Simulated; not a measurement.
# Ba: a trial structure relaxed

Where does Ba go from the start given, random cell with space group P6_422 (No. 181)?

Method: DFT PBE, scalar-relativistic, plane waves, PAW.

**1. The starting structure**

It takes space group P6_422 (No. 181, hexagonal). Conventional cell: a = 5.827 Å, b = 5.827 Å, c = 7.660 Å, α = 90.00°, β = 90.00°, γ = 120.00°. Ba (site symmetry 222) is surrounded by 4 Ba at 3.87 Å.

Structure file:

```
Ba
1.0
     5.82735    0.00000    0.00000
    -2.91367    5.04663    0.00000
     0.00000    0.00000    7.65961
Ba
3
Direct
  0.00000 0.50000 0.83333
  0.50000 0.00000 0.50000
  0.50000 0.50000 0.16667
```

**2. A loose first relaxation**

Input file input.yaml:

```yaml
crystal:
  lattice:
    - [5.8273489389, 0.0, 0.0]
    - [-2.9136744694, 5.0466322178, 0.0]
    - [0.0, 0.0, 7.65960795]
  atoms:
    - { symbol: Ba, position: [0.0, 0.5, 0.8333333333] }
    - { symbol: Ba, position: [0.5, 0.0, 0.5] }
    - { symbol: Ba, position: [0.5, 0.5, 0.1666666667] }
basis:
  ecutwfc: 420
kpoints:
  mp_grid: { grid: [3, 3, 2] }
hamiltonian:
  xc: pbe
scf:
  occupations: { method: gaussian, width: 0.1 }
  lower_state_search: "off"
output:
  forces: true
  stress: true
  eigenvalues: true
relax:
  adjacent_minimum: "off"
  f_tol: 0.04
  max_steps: 70
  cell: { stress_tol: 0.4 }
```

The program printed:

```text
Warning: RAYON_NUM_THREADS=1 ignored (pool sized by the plan → 1); use --threads N
Engine: dft, x86_64-unknown-linux-gnu
Pseudopotentials: kind: paw
Pseudopotential: Ba, paw, valence charge 10, recommended cutoff 420 eV (normal), Ba.paw
Functional definition: PBE
  parameter kappa = 0.804
  parameter beta = 0.06672455060314922
  exchange = pbe_x(kappa = kappa, mu = beta*pi^2/3)
  correlation = pbe_c(beta = beta)
Crystal: 3 atoms, lattice volume = 225.257 Å³
Basis set: ecut = 420 eV, 4393 PW (Γ), exchange–correlation on 80×80×108 points (8 copies of the dense FFT grid, shifted against one another)
Bands: 19, of which v1, the nominal top of the filled ones, is band 15 counted from 1 (14 counted from 0)
Symmetry: 12 space group operations
Space group: P6422 (ITA 181), of the structure as read, at distance tolerance 6.1e-5 Å
k-points: 6 of 18
Non-local potential: Ba, projectors of the file, l = 0: 3, l = 1: 2, l = 2: 2, l = 3: 2
PAW form: soft (Blöchl's): semilocal exchange-correlation on the pseudo side does not see the compensation charge
PAW one-centre angular grid: Ba, 194 points (default); XC on 64 Gauss nodes
Initial density: superposition of atomic densities (neutral atoms: chi_scale 0, normalization atom), corrected by the library's trained network
Initial wavefunctions: pseudopotential atomic-orbital guess
Functional: x = pbe(κ = 0.804, μ = 0.2195149727645171), c = pbe(β = 0.06672455060314922)
SCF iter   1: F=—  HF=-17846.906264 eV  |F-HF|=—  |Δ(HF+E_count)|=         —  Δρ=2.15e-3  dr2=3.18e-2  ethr=1.77e-3  ⟨swp⟩=8.8  Hψ=697  notcnv=0
preconditioner: auto → Kerker (q_TF=auto, 1.950 Å⁻¹)  [metal: Δε(μ)=0.060 eV  Ē_g=1.174 eV  σ=0.100 eV  W_gap=0.32  n_scr=22 (ndim 8)  ℏωp=6.1 eV  f_vac=0.000  D(μ)=9.29/eV (n_scr^D=84)]
SCF iter   2: F=—  HF=-17846.904020 eV  |F-HF|=—  |Δ(HF+E_count)|=   2.24e-3  Δρ=1.44e-3  dr2=1.55e-2  ethr=1.06e-4  ⟨swp⟩=1.7  Hψ=195  notcnv=0
SCF iter   3: F=—  HF=-17846.902849 eV  |F-HF|=—  |Δ(HF+E_count)|=   1.17e-3  Δρ=3.09e-4  dr2=4.04e-4  ethr=5.16e-5  ⟨swp⟩=2.0  Hψ=130  notcnv=0
SCF iter   4: F=—  HF=-17846.902941 eV  |F-HF|=—  |Δ(HF+E_count)|=   9.21e-5  Δρ=1.16e-4  dr2=7.09e-5  ethr=1.35e-6  ⟨swp⟩=2.7  Hψ=191  notcnv=0
SCF iter   5: F=—  HF=-17846.903035 eV  |F-HF|=—  |Δ(HF+E_count)|=   9.42e-5  Δρ=3.33e-5  dr2=3.26e-6  ethr=2.36e-7  ⟨swp⟩=2.2  Hψ=132  notcnv=0
SCF iter   6: F=—  HF=-17846.903036 eV  |F-HF|=—  |Δ(HF+E_count)|=   6.91e-7  Δρ=8.39e-6  dr2=2.97e-7  ethr=1.09e-8  ⟨swp⟩=3.0  Hψ=211  notcnv=0
SCF iter   7: F=-17846.903036 eV  HF=-17846.903036 eV  |F-HF|=5.85e-9  |Δ(HF+E_count)|=   1.06e-7  Δρ=2.36e-6  dr2=1.62e-8  ethr=3.33e-10  ⟨swp⟩=8.2  Hψ=640  notcnv=0
SCF 1 converged in 7 iterations: F = -17846.903036 eV  dr2 = 1.62e-8
relax step   1: F+E_penalty+E_count = -17846.90303624 eV  Δ(F+E_penalty+E_count) = +0.000e0 eV  max|allowed force component| = 1.542e-18 eV/Å  Δτ_max = 0.0000 Å  P = -0.863 GPa  Ω = 225.257 Å³  (7 SCF iters, dr2 threshold 1.00e-7 eV, accepted)
Crystal: 3 atoms, lattice volume = 214.499 Å³
Basis set: ecut = 420 eV, 4153 PW (Γ), exchange–correlation on 80×80×108 points (8 copies of the dense FFT grid, shifted against one another)
Initial density: handed on by an earlier stage of this run
Initial wavefunctions: those handed on with the density
iter 1 solved again at ethr=5.98e-6 eV; its pass at ethr=3.10e-3 eV (dr2=1.80e-3 eV) is discarded
SCF iter   1: F=—  HF=-17847.015875 eV  |F-HF|=—  |Δ(HF+E_count)|=         —  Δρ=9.26e-4  dr2=1.73e-3  ethr=5.98e-6  ⟨swp⟩=2.7  Hψ=924  notcnv=0
preconditioner: auto → Kerker (q_TF=auto, 1.966 Å⁻¹)  [metal: Δε(μ)=0.048 eV  Ē_g=1.213 eV  σ=0.100 eV  W_gap=0.27  n_scr=22 (ndim 8)  ℏωp=6.2 eV  f_vac=0.000  D(μ)=11.11/eV (n_scr^D=108)]
SCF iter   2: F=—  HF=-17847.016137 eV  |F-HF|=—  |Δ(HF+E_count)|=   2.61e-4  Δρ=5.55e-4  dr2=6.67e-4  ethr=5.76e-6  ⟨swp⟩=1.0  Hψ=114  notcnv=0
SCF iter   3: F=—  HF=-17847.016432 eV  |F-HF|=—  |Δ(HF+E_count)|=   2.95e-4  Δρ=9.38e-5  dr2=2.66e-5  ethr=2.22e-6  ⟨swp⟩=2.2  Hψ=190  notcnv=0
SCF iter   4: F=—  HF=-17847.016526 eV  |F-HF|=—  |Δ(HF+E_count)|=   9.42e-5  Δρ=1.75e-5  dr2=9.95e-7  ethr=8.85e-8  ⟨swp⟩=2.7  Hψ=206  notcnv=0
SCF iter   5: F=-17847.016527 eV  HF=-17847.016527 eV  |F-HF|=3.67e-8  |Δ(HF+E_count)|=   5.36e-7  Δρ=5.43e-6  dr2=1.11e-7  ethr=1.00e-9  ⟨swp⟩=8.7  Hψ=731  notcnv=0
SCF 2 converged in 5 iterations: F = -17847.016527 eV  dr2 = 1.11e-7
relax step   2: F+E_penalty+E_count = -17847.01652686 eV  Δ(F+E_penalty+E_count) = -1.135e-1 eV  max|allowed force component| = 9.252e-18 eV/Å  Δτ_max = 0.0000 Å  P = -0.853 GPa  Ω = 214.499 Å³  energy of the carried Pulay correction = +7.169e-5 eV  (5 SCF iters, dr2 threshold 3.00e-7 eV, accepted)
Crystal: 3 atoms, lattice volume = 196.554 Å³
Basis set: ecut = 420 eV, 3813 PW (Γ), exchange–correlation on 80×80×108 points (8 copies of the dense FFT grid, shifted against one another)
iter 1 solved again at ethr=2.61e-5 eV; its pass at ethr=3.10e-3 eV (dr2=7.83e-3 eV) is discarded
SCF iter   1: F=—  HF=-17847.207473 eV  |F-HF|=—  |Δ(HF+E_count)|=         —  Δρ=1.80e-3  dr2=7.53e-3  ethr=2.61e-5  ⟨swp⟩=2.0  Hψ=973  notcnv=0
preconditioner: auto → Resta (q_TF=auto, 1.994 Å⁻¹)  ε∞=26.7  [insulator: Δε(μ)=0.153 eV  Ē_g=1.281 eV  σ=0.100 eV  W_gap=0.53  n_scr=22 (ndim 8)  ℏωp=6.5 eV  f_vac=0.000  D(μ)=11.26/eV (n_scr^D=110)  ε∞_Penn≈26.7]
SCF iter   2: F=—  HF=-17847.207538 eV  |F-HF|=—  |Δ(HF+E_count)|=   6.56e-5  Δρ=1.07e-3  dr2=2.95e-3  ethr=2.51e-5  ⟨swp⟩=1.0  Hψ=114  notcnv=0
SCF iter   3: F=—  HF=-17847.207994 eV  |F-HF|=—  |Δ(HF+E_count)|=   4.56e-4  Δρ=2.14e-4  dr2=1.00e-4  ethr=9.82e-6  ⟨swp⟩=2.0  Hψ=187  notcnv=0
SCF iter   4: F=—  HF=-17847.208057 eV  |F-HF|=—  |Δ(HF+E_count)|=   6.25e-5  Δρ=8.40e-5  dr2=1.97e-5  ethr=3.33e-7  ⟨swp⟩=2.0  Hψ=205  notcnv=0
SCF iter   5: F=—  HF=-17847.208060 eV  |F-HF|=—  |Δ(HF+E_count)|=   3.12e-6  Δρ=2.63e-5  dr2=1.94e-6  ethr=6.58e-8  ⟨swp⟩=3.0  Hψ=210  notcnv=0
SCF iter   6: F=-17847.208060 eV  HF=-17847.208060 eV  |F-HF|=2.50e-8  |Δ(HF+E_count)|=   6.90e-7  Δρ=5.00e-6  dr2=8.02e-8  ethr=1.00e-9  ⟨swp⟩=9.5  Hψ=765  notcnv=0
SCF 3 converged in 6 iterations: F = -17847.208060 eV  dr2 = 8.02e-8
relax step   3: F+E_penalty+E_count = -17847.20806049 eV  Δ(F+E_penalty+E_count) = -1.915e-1 eV  max|allowed force component| = 6.168e-18 eV/Å  Δτ_max = 0.0000 Å  P = -0.713 GPa  Ω = 196.554 Å³  energy of the carried Pulay correction = +1.996e-4 eV  (6 SCF iters, dr2 threshold 3.00e-7 eV, accepted)
[... from here on, the SCF cycles and remarks between the steps are left out ...]
relax step   4: F+E_penalty+E_count = -17847.35820045 eV  Δ(F+E_penalty+E_count) = -1.501e-1 eV  max|allowed force component| = 1.958e-17 eV/Å  Δτ_max = 0.0000 Å  P = -0.401 GPa  Ω = 186.016 Å³  energy of the carried Pulay correction = +2.797e-4 eV  (6 SCF iters, dr2 threshold 3.00e-7 eV, accepted)
relax step   5: F+E_penalty+E_count = -17847.52548778 eV  Δ(F+E_penalty+E_count) = -1.673e-1 eV  max|allowed force component| = 2.467e-17 eV/Å  Δτ_max = 0.0000 Å  P = +0.049 GPa  Ω = 176.582 Å³  energy of the carried Pulay correction = +3.549e-4 eV  (6 SCF iters, dr2 threshold 3.00e-7 eV, accepted)
relax step   6: F+E_penalty+E_count = -17847.70951167 eV  Δ(F+E_penalty+E_count) = -1.840e-1 eV  max|allowed force component| = 2.467e-17 eV/Å  Δτ_max = 0.0000 Å  P = +0.522 GPa  Ω = 169.024 Å³  energy of the carried Pulay correction = +4.175e-4 eV  (5 SCF iters, dr2 threshold 3.00e-7 eV, accepted)
relax step   7: F+E_penalty+E_count = -17847.86820253 eV  Δ(F+E_penalty+E_count) = -1.587e-1 eV  max|allowed force component| = 1.338e-17 eV/Å  Δτ_max = 0.0000 Å  P = +0.515 GPa  Ω = 167.997 Å³  energy of the carried Pulay correction = +4.255e-4 eV  (5 SCF iters, dr2 threshold 3.00e-7 eV, accepted)
relax step   8: F+E_penalty+E_count = -17848.03008309 eV  Δ(F+E_penalty+E_count) = -1.619e-1 eV  max|allowed force component| = 2.698e-18 eV/Å  Δτ_max = 0.0000 Å  P = +0.434 GPa  Ω = 165.913 Å³  energy of the carried Pulay correction = +4.427e-4 eV  (5 SCF iters, dr2 threshold 3.00e-7 eV, accepted)
relax step   9: F+E_penalty+E_count = -17848.17003626 eV  Δ(F+E_penalty+E_count) = -1.400e-1 eV  max|allowed force component| = 2.340e-18 eV/Å  Δτ_max = 0.0000 Å  P = +0.382 GPa  Ω = 162.604 Å³  energy of the carried Pulay correction = +4.709e-4 eV  (6 SCF iters, dr2 threshold 3.00e-7 eV, accepted)
relax step  10: F+E_penalty+E_count = -17848.25838646 eV  Δ(F+E_penalty+E_count) = -8.835e-2 eV  max|allowed force component| = 1.542e-18 eV/Å  Δτ_max = 0.0000 Å  P = +0.434 GPa  Ω = 159.104 Å³  energy of the carried Pulay correction = +5.013e-4 eV  (7 SCF iters, dr2 threshold 3.00e-7 eV, accepted)
relax step  11: F+E_penalty+E_count = -17848.28557760 eV  Δ(F+E_penalty+E_count) = -2.719e-2 eV  max|allowed force component| = 9.898e-18 eV/Å  Δτ_max = 0.0000 Å  P = +0.208 GPa  Ω = 161.795 Å³  energy of the carried Pulay correction = +4.765e-4 eV  (5 SCF iters, dr2 threshold 3.00e-7 eV, accepted)
relax step  12: F+E_penalty+E_count = -17848.34869743 eV  Δ(F+E_penalty+E_count) = -6.312e-2 eV  max|allowed force component| = 9.883e-18 eV/Å  Δτ_max = 0.0000 Å  P = +0.581 GPa  Ω = 161.795 Å³  stress off target by 1.32e0 GPa  SCF on the basis re-selected at this cell (its energy is not comparable with the rows above)  (5 SCF iters)
relax step  13: F+E_penalty+E_count = -17848.38286401 eV  Δ(F+E_penalty+E_count) = -3.417e-2 eV  max|allowed force component| = 5.397e-18 eV/Å  Δτ_max = 0.0000 Å  P = +0.290 GPa  Ω = 168.573 Å³  energy of the carried Pulay correction = -6.227e-5 eV  (5 SCF iters, dr2 threshold 3.00e-7 eV, accepted)
relax step  14: F+E_penalty+E_count = -17848.39047366 eV  Δ(F+E_penalty+E_count) = -7.610e-3 eV  max|allowed force component| = 5.177e-18 eV/Å  Δτ_max = 0.0000 Å  P = +0.011 GPa  Ω = 175.442 Å³  energy of the carried Pulay correction = -1.223e-4 eV  (5 SCF iters, dr2 threshold 3.00e-7 eV, accepted)
Basis set: ecut = 420 eV, 3415 PW (Γ), exchange–correlation on 60×60×160 points (8 copies of the dense FFT grid, shifted against one another)
iter 1 solved again at ethr=3.71e-8 eV; its pass at ethr=3.10e-3 eV (dr2=1.11e-5 eV) is discarded
SCF iter   1: F=—  HF=-17848.390750 eV  |F-HF|=—  |Δ(HF+E_count)|=         —  Δρ=1.62e-5  dr2=1.68e-7  ethr=3.71e-8  ⟨swp⟩=4.2  Hψ=1053  notcnv=0
preconditioner: auto → Resta (q_TF=auto, 2.033 Å⁻¹)  ε∞=25.2  [insulator: Δε(μ)=0.130 eV  Ē_g=1.396 eV  σ=0.100 eV  W_gap=0.50  n_scr=24 (ndim 8)  ℏωp=6.9 eV  f_vac=0.000  D(μ)=4.80/eV (n_scr^D=36)  ε∞_Penn≈25.2]
SCF iter   2: F=—  HF=-17848.390631 eV  |F-HF|=—  |Δ(HF+E_count)|=   1.19e-4  Δρ=9.27e-6  dr2=8.40e-8  ethr=5.60e-10  ⟨swp⟩=3.0  Hψ=204  notcnv=0
SCF iter   3: F=—  HF=-17848.390631 eV  |F-HF|=—  |Δ(HF+E_count)|=   1.81e-7  Δρ=2.20e-6  dr2=2.96e-9  ethr=2.80e-10  ⟨swp⟩=3.0  Hψ=213  notcnv=0
SCF iter   4: F=-17848.390631 eV  HF=-17848.390631 eV  |F-HF|=3.64e-11  |Δ(HF+E_count)|=   1.10e-8  Δρ=2.67e-7  dr2=1.31e-10  ethr=6.40e-12  ⟨swp⟩=4.7  Hψ=421  notcnv=0
SCF 15 converged in 4 iterations: F = -17848.390631 eV  dr2 = 1.31e-10
relax step  15: F+E_penalty+E_count = -17848.39063145 eV  Δ(F+E_penalty+E_count) = -1.578e-4 eV  max|allowed force component| = 5.177e-18 eV/Å  Δτ_max = 0.0000 Å  P = +0.012 GPa  Ω = 175.442 Å³  stress off target by 2.38e-2 GPa  SCF on the basis re-selected at this cell (its energy is not comparable with the rows above)  (4 SCF iters)
basis re-selected at this cell: Δ(F+E_penalty+E_count) = -1.578e-4 eV, ΔP = +0.001 GPa vs the last step (what re-selecting the basis moved, of the pressure what is left beyond the Pulay correction that the steps carried, after the strain that the cell walked since its last selection, with what the two solves' SCF thresholds leave and, on support functions, any second-order correction that the steps lacked; it is no measure of the basis error at this ecutwfc). The dense FFT grid was sized anew with the basis: this SCF ran on 30×30×80 points, the steps before it on 30×30×72, so part of this shift can come from that change (see relax.cell in the input reference). This SCF's stress stands 2.38e-2 GPa from its target on what of the cell is left free (relax.cell.stress_tol is 4.00e-1 GPa) and its largest allowed force component is 5.18e-18 eV/Å (relax.f_tol is 4.00e-2 eV/Å): within both
SCF converged after 4 iterations
Free energy (F): -17848.390631 eV
Harris-Foulkes:  -17848.390631 eV  (|F-HF|=3.64e-11)
Internal energy: -17848.366618 eV  (E = F + TS)
E sigma→0 (E₀):  -17848.378625 eV
Entropy (-TS):   -0.024013 eV (-8.004 meV/atom)
Fermi energy:    6.525925 eV
--- Per-component energies (eV) ---
  E_band       = -234.655181
  E_kinetic    = 501.000824
  E_local      = -1079.901653  (includes V_loc(G=0)·N_el)
  E_nonlocal   = 171.697692
  E_hartree    = 340.970017
  E_xc         = -500.375566
  E_vxc        = -402.008923  (∫ρ·V_xc dr)
  E_paw        = -15677.632478  (= ΣΔE_a)
  E_vpaw       = -107.383310  (= ΣTr[D̂ρ^β])
  E_aug_tail   = -0.000005  (compensation charges beyond the density's cutoff)
  E_ewald      = -1604.125449
  E_smearing   = -0.024013  (= −TS)
  E_closure    = -0.000000  (closes the sum)
  Σ components = -17848.390631   (vs F -17848.390631, Δ=0.00e0)
--- Forces (eV/Å), atoms counted from 1 ---
  atom   1  Ba    -0.00000000     0.00000000    -0.00000000
  atom   2  Ba     0.00000000    -0.00000000     0.00000000
  atom   3  Ba     0.00000000    -0.00000000     0.00000000
  max |Σ_I F_I| component: 2.31e-18 eV/Å
--- Stress (GPa, compression-positive) ---
        0.023757       0.000000      -0.000000
        0.000000       0.023757       0.000000
       -0.000000       0.000000      -0.011711
  P = ⅓ Tr σ = 0.0119 GPa (0.119 kbar)
--- Band table (eV; the first three rows and the last of 6) ---
  k-point 0: bands = ["-22.3529", "-22.3191", "-22.3191", "-7.6930", "-7.6930", "-7.2997", "-7.2824", "-7.2644", "-7.2644", "-7.2293", "-7.2293", "-7.2204", "3.6644", "5.0247", "5.0247", "7.2165", "7.2165", "7.6353", "8.3485"]
  k-point 1: bands = ["-22.3417", "-22.3417", "-22.3077", "-7.8198", "-7.4249", "-7.4249", "-7.2823", "-7.2823", "-7.2702", "-7.2292", "-7.2292", "-7.2143", "4.1130", "4.1130", "5.4208", "7.3659", "7.3659", "7.3996", "8.3448"]
  k-point 2: bands = ["-22.3069", "-22.2877", "-22.2821", "-7.7492", "-7.7008", "-7.6934", "-7.5458", "-7.5024", "-7.3793", "-7.3627", "-7.3219", "-7.2880", "5.1816", "5.7738", "5.9314", "6.6726", "6.7275", "7.2829", "7.5225"]
  k-point 5: bands = ["-22.2821", "-22.2684", "-22.2684", "-7.7216", "-7.6900", "-7.6900", "-7.6396", "-7.6396", "-7.5959", "-7.4662", "-7.4662", "-7.3153", "6.4694", "6.6480", "6.6480", "6.7107", "6.7483", "6.7483", "7.2686"]
--- Relaxed structure (13 steps of the walk, 13 accepted, 2 SCFs on fresh bases) ---
  F+E_penalty+E_count = -17848.39063145 eV   max|allowed force component| = 5.177e-18 eV/Å   (the final SCF, on the basis selected at the relaxed cell)
  cell:  # Å, volume = 175.4422 Å³
    - [4.245258040468038, -2.103018451692429e-11, -4.9225824056201746e-33]
    - [-2.1226290202158062, 3.6765013086759817, 8.687852739340824e-33]
    - [-6.470361003553836e-33, 9.450464822520863e-33, 11.240745892623565]
  atoms:
    - { symbol: Ba, position: [2.7755575615628914e-17, 0.5, 0.8333333333333333] }
    - { symbol: Ba, position: [0.5, -4.038980687256344e-28, 0.5] }
    - { symbol: Ba, position: [0.5000000000000001, 0.5000000000000001, 0.16666666666666669] }
```

Wall time 30 s (1 thread of an x86-64 CPU, shared host); peak memory 0.44 GiB.

Relaxation path:

```
step  energy from step 1 (eV/cell)  largest force component (eV/Å)  pressure (GPa)  volume (Å³)
   1                        0.0000                          0.0000           -0.86       225.26
   2                       -0.1135                          0.0000           -0.85       214.50
   3                       -0.3050                          0.0000           -0.71       196.55
   4                       -0.4552                          0.0000           -0.40       186.02
   5                       -0.6225                          0.0000            0.05       176.58
   6                       -0.8065                          0.0000            0.52       169.02
   7                       -0.9652                          0.0000            0.52       168.00
   8                       -1.1270                          0.0000            0.43       165.91
   9                       -1.2670                          0.0000            0.38       162.60
  10                       -1.3554                          0.0000            0.43       159.10
  11                       -1.3825                          0.0000            0.21       161.80
  12                       -1.4457                          0.0000            0.58       161.80
  13                       -1.4798                          0.0000            0.29       168.57
  14                       -1.4874                          0.0000            0.01       175.44
  15                       -1.4876                          0.0000            0.01       175.44
```

Step 1 is the start. Steps 12, 15 each repeat the geometry before them on a plane-wave basis chosen anew, so the energy can jump there without any move.

|  | before | after | change |
| --- | --- | --- | --- |
| a (Å) | 5.827 | 4.245 | -27.1 % |
| b (Å) | 5.827 | 4.245 | -27.1 % |
| c (Å) | 7.660 | 11.241 | +46.8 % |
| volume (Å³/atom) | 75.09 | 58.48 | -22.1 % |
| shortest distance (Å) | 3.874 | 4.245 | +9.6 % |
| space group (0.01 Å) | P6_422 | P6_422 | same |

The run keeps the 12 symmetry operations of the start, so it could not have lowered the symmetry.

[end of part 1 of 2]
